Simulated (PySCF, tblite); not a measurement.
# C₄H₅GeN₃S: geometry, infrared bands and NMR shifts

Aim: predict the infrared bands and NMR shifts of C₄H₅GeN₃S (`N#[C][Ge@H]([NH2])[c]1ccns1`).

The runs use tblite 0.8.0 and PySCF 2.14.0, with density-fitted response routines of our own; the level of theory stands in each step. All values are computed, except where a source is named. Atoms are numbered from 0 throughout.

### Step 1. The molecule as given

14 atoms, charge 0, multiplicity 1; geometry from: force field or distance geometry start.

Bonds of the start (Å): N0–C1 1.16, C1–Ge2 1.93, Ge2–N3 1.84, Ge2–C4 1.93, C4–C5 1.37, C5–C6 1.37, C6–N7 1.34, N7–S8 1.69, S8–C4 1.54, Ge2–H9 1.53, N3–H10 1.02, N3–H11 1.05, C5–H12 1.10, C6–H13 1.10.

### Step 2. Optimising the geometry with GFN2-xTB

The job: settings as JSON, then the geometry in Å.

```
{"job": {"kind": "relax", "xc": "GFN2-xTB", "basis": "xTB"}, "charge": 0, "multiplicity": 1}
N     -2.147000     2.076200    -1.837400
C     -1.839700     1.089700    -1.319700
Ge    -1.278500    -0.533200    -0.436800
N     -2.052700    -0.642300     1.225000
C      0.632400    -0.564300    -0.205000
C      1.343500     0.566800     0.083700
C      2.682500     0.304100     0.195000
N      2.977600    -0.984500    -0.003400
S      1.533500    -1.807500    -0.334900
H     -1.793600    -1.680400    -1.317000
H     -2.988300    -0.231600     1.302400
H     -1.440100    -0.222900     1.962500
H      0.921000     1.575100     0.233400
H      3.448700     1.054200     0.430100
```

On the command line:

```console
$ OMP_NUM_THREADS=1 python probes_run.py task.json out
```

This one command runs all jobs of the session in turn.

Log:

```text
step      E/eV     max force
  0    -678.88642    7.186
  1    -679.43975    4.218
  2    -679.30682    6.802
  3    -679.56612    0.988
  4    -679.58478    0.428
  5    -679.59414    0.374
  6    -679.60293    0.227
  7    -679.60643    0.202
  8    -679.61097    0.170
  9    -679.61354    0.144
 10    -679.61572    0.114
 11    -679.61734    0.110
 12    -679.61906    0.145
 13    -679.62056    0.106
 14    -679.62164    0.100
 15    -679.62249    0.109
 16    -679.62354    0.123
 17    -679.62500    0.149
 18    -679.62663    0.125
 19    -679.62788    0.107
 20    -679.62864    0.057
 21    -679.62928    0.089
 22    -679.63015    0.096
 23    -679.63129    0.125
 24    -679.63252    0.116
 25    -679.63360    0.086
 26    -679.63462    0.089
 27    -679.63575    0.106
 28    -679.63695    0.105
 29    -679.63814    0.085
 30    -679.63928    0.104
 31    -679.64035    0.094
 32    -679.64132    0.097
 33    -679.64208    0.089
 34    -679.64249    0.100
 35    -679.64323    0.095
 36    -679.64421    0.092
 37    -679.64568    0.100
 38    -679.64661    0.064
 39    -679.64704    0.059
 40    -679.64730    0.040
 41    -679.64753    0.046
 42    -679.64796    0.065
 43    -679.64849    0.075
 44    -679.64889    0.050
 45    -679.64909    0.037
 46    -679.64926    0.037
 47    -679.64946    0.035
 48    -679.64969    0.034
 49    -679.64984    0.032
 50    -679.65000    0.035
 51    -679.65020    0.048
 52    -679.65050    0.054
 53    -679.65081    0.047
 54    -679.65107    0.042
 55    -679.65130    0.047
 56    -679.65160    0.055
 57    -679.65203    0.064
 58    -679.65251    0.055
 59    -679.65284    0.047
 60    -679.65299    0.034
 61    -679.65305    0.027
 62    -679.65309    0.027
 63    -679.65314    0.020
 64    -679.65322    0.019
 65    -679.65329    0.021
 66    -679.65339    0.026
 67    -679.65349    0.027
 68    -679.65360    0.029
 69    -679.65374    0.035
 70    -679.65396    0.058
 71    -679.65438    0.084
 72    -679.65517    0.110
 73    -679.65649    0.134
 74    -679.65835    0.135
 75    -679.66034    0.085
 76    -679.66161    0.069
 77    -679.65628    0.460
 78    -679.66284    0.079
 79    -679.66363    0.069
 80    -679.66084    0.451
 81    -679.66594    0.063
 82    -679.66728    0.065
 83    -679.66221    0.519
 84    -679.66891    0.060
 85    -679.66992    0.057
 86    -679.66340    0.548
 87    -679.67118    0.050
 88    -679.67190    0.047
 89    -679.67077    0.304
 90    -679.67314    0.048
 91    -679.67362    0.055
 92    -679.67424    0.155
 93    -679.67486    0.088
 94    -679.67540    0.052
 95    -679.67639    0.091
 96    -679.67691    0.109
 97    -679.67723    0.061
 98    -679.67769    0.036
 99    -679.67803    0.034
100    -679.67827    0.042
101    -679.67843    0.040
102    -679.67858    0.049
103    -679.67883    0.053
104    -679.67912    0.069
105    -679.67936    0.060
106    -679.67953    0.029
107    -679.67962    0.035
108    -679.67967    0.020
109    -679.67974    0.029
110    -679.67981    0.026
111    -679.67989    0.035
112    -679.68003    0.037
113    -679.68024    0.030
114    -679.68041    0.035
115    -679.68055    0.035
116    -679.68066    0.042
117    -679.68078    0.025
118    -679.68089    0.027
119    -679.68099    0.046
120    -679.68110    0.043
121    -679.68123    0.027
122    -679.68147    0.027
123    -679.68158    0.024
124    -679.68173    0.024
125    -679.68181    0.017
126    -679.68187    0.018
127    -679.68190    0.033
128    -679.68194    0.024
129    -679.68197    0.014
130    -679.68201    0.013
131    -679.68205    0.014
132    -679.68207    0.009
```

Relaxation path: (not every step is listed) (the energy doesn't fall at every step)

```tsv
step	energy from step 0 (eV)	largest force (eV/Å)
0	0.0000	7.1863
1	-0.5533	4.2181
2	-0.4204	6.8021
3	-0.6797	0.9878
4	-0.6984	0.4276
5	-0.7077	0.3745
6	-0.7165	0.2272
7	-0.7200	0.2021
8	-0.7245	0.1698
19	-0.7415	0.1068
30	-0.7529	0.1042
41	-0.7611	0.0463
52	-0.7641	0.0541
63	-0.7667	0.0203
74	-0.7719	0.1350
85	-0.7835	0.0565
96	-0.7905	0.1089
107	-0.7932	0.0355
118	-0.7945	0.0272
127	-0.7955	0.0326
128	-0.7955	0.0237
129	-0.7955	0.0144
130	-0.7956	0.0127
131	-0.7956	0.0143
132	-0.7956	0.0090
```

Distances of close pairs at the start and the end, largest changes first:

```tsv
bond	before (Å)	after (Å)	change (Å)
C4–S8	1.541	1.721	+0.181
N7–S8	1.695	1.625	-0.070
Ge2–N3	1.837	1.799	-0.037
C5–C6	1.369	1.406	+0.037
N3–H11	1.046	1.011	-0.036
Ge2–H9	1.535	1.503	-0.032
C6–N7	1.337	1.307	-0.030
C5–H12	1.103	1.076	-0.028
```

The end geometry stands in the next job.

### Step 3. Harmonic vibrations with GFN2-xTB

The job: settings as JSON, then the geometry in Å.

```
{"job": {"kind": "ir", "xc": "GFN2-xTB", "basis": "xTB"}, "charge": 0, "multiplicity": 1}
N     -2.101976     2.470464    -1.264555
C     -1.810109     1.408179    -0.954204
Ge    -1.317807    -0.383158    -0.394134
N     -2.127722    -0.965501     1.103021
C      0.584174    -0.313521    -0.050919
C      1.514611     0.617398    -0.437487
C      2.791578     0.252455     0.024012
N      2.852806    -0.859864     0.707136
S      1.386658    -1.547371     0.841894
H     -1.731491    -1.311806    -1.501213
H     -3.116786    -1.165568     1.071359
H     -1.910928    -0.511400     1.979439
H      1.287450     1.500775    -1.007756
H      3.698866     0.808445    -0.138758
```

Log:

```text
mode    cm-1     km/mol
  1      18.1      2.64
  2      58.3      6.20
  3      92.5      2.36
  4     117.1      7.42
  5     162.5      8.48
  6     206.4      1.33
  7     227.4     28.87
  8     285.2      6.00
  9     315.4      6.24
 10     334.8     11.64
 11     443.8     23.24
 12     459.9     21.94
 13     492.0    212.60
 14     561.3      5.83
 15     616.1    112.10
 16     657.6     16.87
 17     661.3     91.99
 18     679.0     83.78
 19     761.7     33.60
 20     785.4    115.15
 21     808.0      7.90
 22     838.8     49.88
 23     852.6      0.08
 24     950.8     46.94
 25    1073.1      5.84
 26    1165.1      4.44
 27    1299.3      5.00
 28    1395.7     16.15
 29    1478.7     39.32
 30    1502.6     29.99
 31    1975.7    310.60
 32    2335.5     39.29
 33    3113.8      9.30
 34    3123.4     17.61
 35    3422.7      7.01
 36    3453.1      0.05
```

Hardware: 1 thread of Arm Neoverse N1, shared host.

Which atoms move in the most intense modes:

```tsv
cm⁻¹	km/mol	atoms
492	212.6	N3 34 %, H11 32 %, H10 29 %
616	112.1	H9 70 %
661	92.0	H9 37 %, S8 19 %
679	83.8	N3 39 %, H9 26 %, H10 22 %
785	115.2	H11 34 %, H10 29 %, H9 22 %, N3 14 %
839	49.9	N7 61 %
951	46.9	C4 62 %, C5 13 %
1976	310.6	H9 99 %
```

### Step 4. Shielding tensors: PBE0/pcSseg-1

Settings changed since step 3:

```diff
@@ -1,2 +1,2 @@
-{"job": {"kind": "ir", "xc": "GFN2-xTB", "basis": "xTB"}, "charge": 0, "multiplicity": 1}
+{"job": {"kind": "nmr", "xc": "PBE0", "basis": "pcSseg-1"}, "charge": 0, "multiplicity": 1}
 N     -2.101976     2.470464    -1.264555
```

Level: GIAO PBE0/pcSseg-1 NMR shielding, non-relativistic, gas phase.

Log:

```text
coarse grid: 62176 points
cycle   1  E = -2793.7006175526  dE =  8.798e-01  |g| = 1.044e+00  |ddm| = 4.044e+00
cycle   2  E = -2793.4720851404  dE =  2.285e-01  |g| = 1.446e+00  |ddm| = 1.493e+00
cycle   3  E = -2793.7857091113  dE = -3.136e-01  |g| = 4.288e-01  |ddm| = 1.134e+00
cycle   4  E = -2793.8240054089  dE = -3.830e-02  |g| = 1.061e-01  |ddm| = 2.978e-01
cycle   5  E = -2793.8259649919  dE = -1.960e-03  |g| = 3.200e-02  |ddm| = 9.677e-02
cycle   6  E = -2793.8261989518  dE = -2.340e-04  |g| = 7.449e-03  |ddm| = 3.487e-02
cycle   7  E = -2793.8262082162  dE = -9.264e-06  |g| = 3.529e-03  |ddm| = 8.856e-03
cycle   8  E = -2793.8262110829  dE = -2.867e-06  |g| = 8.936e-04  |ddm| = 3.699e-03
final grid: 129456 points
cycle   9  E = -2793.8261977182  dE =  4.284e-07  |g| = 1.646e-03  |ddm| = 2.779e-03
cycle  10  E = -2793.8261955378  dE =  2.180e-06  |g| = 3.446e-03  |ddm| = 4.272e-03
cycle  11  E = -2793.8261983384  dE = -2.801e-06  |g| = 2.451e-04  |ddm| = 2.952e-03
cycle  12  E = -2793.8261983514  dE = -1.299e-08  |g| = 4.786e-05  |ddm| = 2.313e-04
cycle  13  E = -2793.8261983519  dE = -4.802e-10  |g| = 1.574e-05  |ddm| = 4.291e-05
converged SCF energy = -2793.8261983519

GIAO shielding tensors (ppm)
atom      isotropic    diamagn.    paramagn.     s11        s22        s33       span
  0 N      -86.512     338.157    -424.669   -282.933   -278.828    302.224    585.156
  1 C       62.797     264.634    -201.837    -53.437    -49.482    291.310    344.747
  2 Ge    1427.476    2753.141   -1325.665   1337.786   1391.396   1553.245    215.459
  3 N      252.393     318.073     -65.680    223.188    257.019    276.971     53.784
  4 C       23.528     266.052    -242.524    -60.403     -7.386    138.372    198.775
  5 C       51.405     252.590    -201.185    -35.022     42.602    146.634    181.656
  6 C       26.558     254.174    -227.615    -54.237     15.449    118.462    172.699
  7 N      -99.997     333.197    -433.194   -378.395   -154.762    233.166    611.562
  8 S       79.837    1058.214    -978.377   -108.397    145.129    202.778    311.175
  9 H       26.223      26.919      -0.696     19.667     21.151     37.852     18.184
 10 H       30.889      28.148       2.741     22.449     25.857     44.362     21.913
 11 H       30.891      31.610      -0.719     23.317     27.277     42.079     18.762
 12 H       23.798      33.385      -9.586     20.055     22.863     28.477      8.422
 13 H       22.938      28.798      -5.860     19.346     24.691     24.778      5.432
```

Run time: 89 s. Hardware: 1 thread of Arm Neoverse N1, shared host; peak memory 0.95 GiB.

Shifts follow as δ = σ(reference) − σ, with reference shieldings (ppm) from runs at the same level and on the same kind of geometry: 1H TMS 31.72, 13C TMS 186.9, 15N NH3 267.7, 33S CS2 504, 73Ge GeMe4 1331. The references are single molecules in the gas phase, so shifts against H2O, NH3, PH3, H3PO4 or CFCl3 are not on the usual liquid scales and can be off by tens of ppm. Atoms listed in one row are averaged.

```tsv
atoms	environment	σ (ppm)	δ (ppm)
C4	substituted aromatic carbon next to the ring sulfur	23.5	163.4
C6	aromatic CH next to a ring nitrogen	26.6	160.4
C5	aromatic CH	51.4	135.5
C1	nitrile carbon	62.8	124.1
H13	hydrogen on an aromatic CH next to a ring nitrogen	22.94	8.78
H12	hydrogen on an aromatic CH	23.80	7.92
H9	hydrogen on a germanium bonded to 2 C, N	26.22	5.49
H10, H11	hydrogen on a nitrogen bonded to Ge	30.89	0.83
N7	pyridine-type nitrogen of an azole	-100.0	367.7
N0	nitrile nitrogen	-86.5	354.2
N3	nitrogen bonded to Ge, 2 H	252.4	15.3
Ge2	germanium bonded to 2 C, N, H	1427	-97
S8	aromatic ring sulfur	80	424
```

Charges from the same density, by scheme (e):

```tsv
atoms	Mulliken	IAO	Hirshfeld	ESP fit
N0	-0.23	-0.20	-0.21	-0.40
C1	-0.21	-0.16	-0.05	0.18
Ge2	1.09	0.93	0.45	0.51
N3	-0.67	-0.80	-0.31	-0.95
C4	-0.69	-0.43	-0.13	-0.08
C5	-0.08	-0.20	-0.07	-0.34
C6	0.15	-0.04	0.00	0.28
N7	-0.47	-0.44	-0.19	-0.44
S8	0.46	0.54	0.18	0.23
```

Mayer bond orders: N0–C1 2.96, C1–Ge2 0.72, Ge2–N3 1.01, Ge2–C4 0.77, C4–C5 1.53, C5–C6 1.27, C6–N7 1.58, N7–S8 1.20, S8–C4 1.20.

Ring of atoms C4, C5, C6, N7, S8: NICS(0) -12.9, NICS(1) -12.7, NICS(1)zz -31.4 ppm (means of both faces).

Orbitals, density, ELF and potential are computed afterwards from the orbital file.

Frontier orbitals at PBE0/pcSseg-1, with the share of their density that lies nearest to each atom:

```tsv
orbital	energy (eV)	lies on
HOMO	-8.01	S8 49 %; C5, C6 about 19 % each
LUMO	-1.62	C4 23 %; N7 19 %; S8 19 %
```

ELF in a plane through or near 8 of the atoms.

Values, 10 rows by 14 columns:
```
0.00 0.00 0.00 0.00 0.00 0.00 0.00 0.00 0.00 0.00 0.00 0.00 0.00 0.00
0.00 0.00 0.00 0.00 0.00 0.00 0.00 0.00 0.40 0.59 0.14 0.00 0.00 0.00
0.00 0.00 0.00 0.00 0.00 0.05 0.00 0.19 0.72 0.78 0.57 0.01 0.00 0.00
0.00 0.00 0.00 0.01 0.23 1.00 0.69 0.20 0.37 0.58 0.45 0.01 0.00 0.00
0.00 0.00 0.98 0.98 0.53 0.20 0.40 0.15 0.63 0.65 0.07 0.00 0.00 0.00
0.00 0.00 0.45 0.68 0.21 0.25 0.24 0.86 0.15 0.66 0.40 0.12 0.00 0.00
0.00 0.00 0.17 0.87 0.13 0.60 0.70 0.10 0.58 0.50 0.97 0.95 0.00 0.00
0.00 0.00 0.05 0.71 0.20 0.73 0.95 0.27 0.30 0.75 0.20 0.02 0.00 0.00
0.00 0.00 0.00 0.00 0.00 0.17 0.33 0.02 0.00 0.00 0.00 0.00 0.00 0.00
0.00 0.00 0.00 0.00 0.00 0.00 0.00 0.00 0.00 0.00 0.00 0.00 0.00 0.00
```
The map spans 12.7 Å across and 11.0 Å up, centred on the molecule. Atoms in the plane (x, y in Å): C1 (1.7, 1.8), N3 (2.2, -1.2), C5 (-1.6, 0.6), C6 (-2.8, -0.1), N7 (-2.7, -1.4), H10 (3.2, -1.3), H12 (-1.4, 1.7), H13 (-3.8, 0.4).

On the surface of density 0.002 e/bohr³ the electrostatic potential runs from -1.58 V near N0 to 1.94 V near H10.

### Step 5. Results

| quantity | value |
| --- | --- |
| strongest single infrared mode (GFN2-xTB) | 1976 cm⁻¹, 311 km/mol |
| zero-point energy (GFN2-xTB) | 52.5 kcal/mol |
| 13C shifts against TMS (PBE0/pcSseg-1) | 163.4, 160.4, 135.5, 124.1 ppm |
| 1H shifts against TMS (PBE0/pcSseg-1, means over atoms taken as alike) | 8.78, 7.92, 5.49, 0.83 ppm |
| 15N shifts against NH3 (PBE0/pcSseg-1) | 367.7, 354.2, 15.3 ppm |
| 73Ge shifts against GeMe4 (PBE0/pcSseg-1) | -97 ppm |
| 33S shifts against CS2 (PBE0/pcSseg-1) | 424 ppm |
| surface potential, least and greatest | -1.58 V and 1.94 V |

**Reading.** Relaxing lowered the energy by 0.796 eV in 132 steps; the close pair that moved most is C4–S8, from 1.541 to 1.721 Å. No mode is imaginary among the 36: a minimum at this level. The strongest single mode, at 1976 cm⁻¹, moves mainly H9. GFN2-xTB is a fitted tight-binding method: band positions and strengths are rough. Its intensities can rank the bands wrongly. NICS(1)zz of -31 ppm above the planar ring from C4 marks a diatropic (aromatic) ring current. At PBE0/pcSseg-1, counted by nearest atom on the grid, the HOMO lies on S8 49 %; C5, C6 about 19 % each, the LUMO on C4 23 %; N7 19 %. Spin-orbit coupling is left out, which matters for shieldings and couplings at and beside the heavy atoms.
